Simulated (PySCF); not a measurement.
**BSiNH4S (SMILES S[SiH]1BN1): CCSD(T)/6-31G(d) (spherical functions, max memory mb 40)**

Aim: the vertical ionisation energy of BSiNH4S at CCSD(T)/6-31G* (spherical functions, max memory mb 40), from 2 runs. Input form: a Python script.

The results are computed with PySCF 2.14.0.

### Step 1. The system as given

The species is BSiNH4S (8 atoms), meant as a singlet with charge 0. As SMILES, `S[SiH]1BN1`. The shape is that of a PBE0-D4/def2-TZVP optimisation. This is one conformer, not always the lowest.

Bond lengths: S1–Si2 2.130 Å, Si2–B3 1.919 Å, Si2–N4 1.750 Å, B3–N4 1.383 Å, S1–H5 1.344 Å, Si2–H6 1.482 Å, B3–H7 1.188 Å, N4–H8 1.010 Å. Some angles: S1–Si2–B3 124.2°, S1–Si2–N4 118.5°, B3–Si2–N4 44.0°, Si2–B3–N4 61.5°, Si2–N4–B3 74.5°, S1–Si2–H6 108.2°, B3–Si2–H6 127.6°, N4–Si2–H6 114.3°, Si2–S1–H5 95.1°, Si2–B3–H7 162.4°.

### Step 2. A single-point energy at CCSD(T)/6-31G(d) (spherical functions, max memory mb 40)

Input file job.py:

```python
from pyscf import gto, cc

mol = gto.M(
    atom=[
    ('S', (-2.198700, -0.554700, -0.360400)),
    ('Si', (-0.326600, -0.039100, 0.515400)),
    ('B', (1.350500, -0.825500, 0.014200)),
    ('N', (0.999600, 0.392100, -0.541100)),
    ('H', (-2.816800, 0.582000, 0.001900)),
    ('H', (-0.578800, 0.932200, 1.605800)),
    ('H', (2.264800, -1.577600, -0.080200)),
    ('H', (1.398200, 1.033600, -1.211500)),
],
    verbose=4,
    spin=0,
    basis='6-31g*',
    max_memory=40,
)

calc0 = mol.RHF()
calc0.conv_tol = 1e-08
calc0.direct_scf_tol = 1e-08
calc0.max_cycle = 60
calc0.kernel()

mycc = cc.CCSD(calc0, frozen=12)
mycc.kernel()
e_t = mycc.ccsd_t()
e_tot = mycc.e_tot + e_t
print('Final energy', e_tot)
```

Run with:

```bash
$ OMP_NUM_THREADS=1 python job.py
```

Log:

```text
PySCF version 2.14.0

[... 92 lines left out ...]
converged SCF energy = -767.906633096399
[... 1 line left out ...]
******** <class 'pyscf.cc.ccsd.CCSD'> ********
CC2 = 0
CCSD nocc = 11, nmo = 60
frozen orbitals 12
max_cycle = 50
direct = 0
conv_tol = 1e-07
conv_tol_normt = 1e-05
diis_space = 6
diis_start_cycle = 0
diis_start_energy_diff = 1e+09
Init t2, MP2 energy = -768.341622274521  E_corr(MP2) -0.434989178122102
Init E_corr(CCSD) = -0.434989178131952
cycle = 1  E_corr(CCSD) = -0.460034914888612  dE = -0.0250457368  norm(t1,t2) = 0.0642141
cycle = 2  E_corr(CCSD) = -0.472978664040839  dE = -0.0129437492  norm(t1,t2) = 0.0209694
cycle = 3  E_corr(CCSD) = -0.475991877137949  dE = -0.0030132131  norm(t1,t2) = 0.0104785
cycle = 4  E_corr(CCSD) = -0.477886287566425  dE = -0.00189441043  norm(t1,t2) = 0.00385102
cycle = 5  E_corr(CCSD) = -0.477739433474219  dE = 0.000146854092  norm(t1,t2) = 0.00132435
cycle = 6  E_corr(CCSD) = -0.477687748912788  dE = 5.16845614e-05  norm(t1,t2) = 0.000348488
cycle = 7  E_corr(CCSD) = -0.477699497201913  dE = -1.17482891e-05  norm(t1,t2) = 0.000128293
cycle = 8  E_corr(CCSD) = -0.477703319000163  dE = -3.82179825e-06  norm(t1,t2) = 3.61491e-05
cycle = 9  E_corr(CCSD) = -0.477701809370578  dE = 1.50962958e-06  norm(t1,t2) = 1.43949e-05
cycle = 10  E_corr(CCSD) = -0.477701907748329  dE = -9.83777508e-08  norm(t1,t2) = 5.93155e-06
CCSD converged
E(CCSD) = -768.384335004147  E_corr = -0.4777019077483289
CCSD(T) correction = -0.0161034114735115
Final energy -768.4004384156206
```

Wall time 26 s (1 thread of Arm Neoverse V1, shared host); peak memory 0.31 GiB.

### Step 3. The doublet cation at the same level

Input file job.py:

```python
from pyscf import gto, scf, cc

mol = gto.M(
    atom=[
    ('S', (-2.198700, -0.554700, -0.360400)),
    ('Si', (-0.326600, -0.039100, 0.515400)),
    ('B', (1.350500, -0.825500, 0.014200)),
    ('N', (0.999600, 0.392100, -0.541100)),
    ('H', (-2.816800, 0.582000, 0.001900)),
    ('H', (-0.578800, 0.932200, 1.605800)),
    ('H', (2.264800, -1.577600, -0.080200)),
    ('H', (1.398200, 1.033600, -1.211500)),
],
    verbose=3,
    charge=1,
    max_memory=40,
    spin=1,
    basis='6-31g*',
)

myscf = scf.UHF(mol)
myscf.conv_tol = 1e-08
myscf.direct_scf_tol = 1e-08
myscf.max_cycle = 60
myscf.kernel()

mycc = cc.CCSD(myscf, frozen=12)
mycc.kernel()
e_t = mycc.ccsd_t()
e_final = mycc.e_tot + e_t
print('E(%s) = %.9f' % ('CCSD(T)', e_final))
```

Run with:

```bash
$ OMP_NUM_THREADS=1 python job.py
```

Log:

```text
converged SCF energy = -767.593087168086  <S^2> = 0.75959745  2S+1 = 2.0095745
E(UCCSD) = -768.0569919012784  E_corr = -0.4639047331925866
UCCSD(T) correction = -0.0176253669611414
E(CCSD(T)) = -768.074617268
```

Wall time 92 s (1 thread of Arm Neoverse V1, shared host); peak memory 0.34 GiB.

### Step 4. Results

At CCSD(T)/6-31G* (spherical functions, max memory mb 40), 12 core orbitals frozen:

| quantity | value |
| --- | --- |
| singlet BSiNH4S: total energy | -768.40044 Eh |
| singlet BSiNH4S: dipole moment (Hartree–Fock density) | 2.14 D |
| singlet BSiNH4S: HOMO energy (Hartree–Fock orbitals) | -9.62 eV |
| singlet BSiNH4S: LUMO energy (Hartree–Fock orbitals) | 3.45 eV |
| singlet BSiNH4S: HOMO–LUMO gap (Hartree–Fock orbitals) | 13.07 eV |
| singlet BSiNH4S: correlation energy (12 core orbitals frozen) | -493.8 mEh |
| singlet BSiNH4S: (T) correction | -16.10 mEh |
| singlet BSiNH4S: T1 diagnostic | 0.015 |
| doublet cation: total energy | -768.07462 Eh |
| doublet cation: HOMO energy (Hartree–Fock orbitals) (highest over α and β) | -15.42 eV |
| doublet cation: LUMO energy (Hartree–Fock orbitals) (lowest over α and β) | -7.45 eV |
| doublet cation: correlation energy (12 core orbitals frozen) | -481.5 mEh |
| doublet cation: (T) correction | -17.63 mEh |
| doublet cation: ⟨S²⟩ of the reference determinant | 0.760 |
| doublet cation: T1 diagnostic | 0.054 |
| vertical ionisation energy (to the doublet cation) | 8.866 eV |

What this shows: The vertical ionisation energy comes to 8.87 eV (855 kJ/mol). Mulliken charges (singlet BSiNH4S) of the mean-field density run from -0.81 on N4 to +0.59 on Si2. The triples (singlet BSiNH4S) make up 3.3 % of the correlation energy. The T1 diagnostic (doublet cation) of 0.054 is above the customary mark for such species, so a single reference may not serve. The triples (doublet cation) make up 3.7 % of the correlation energy.
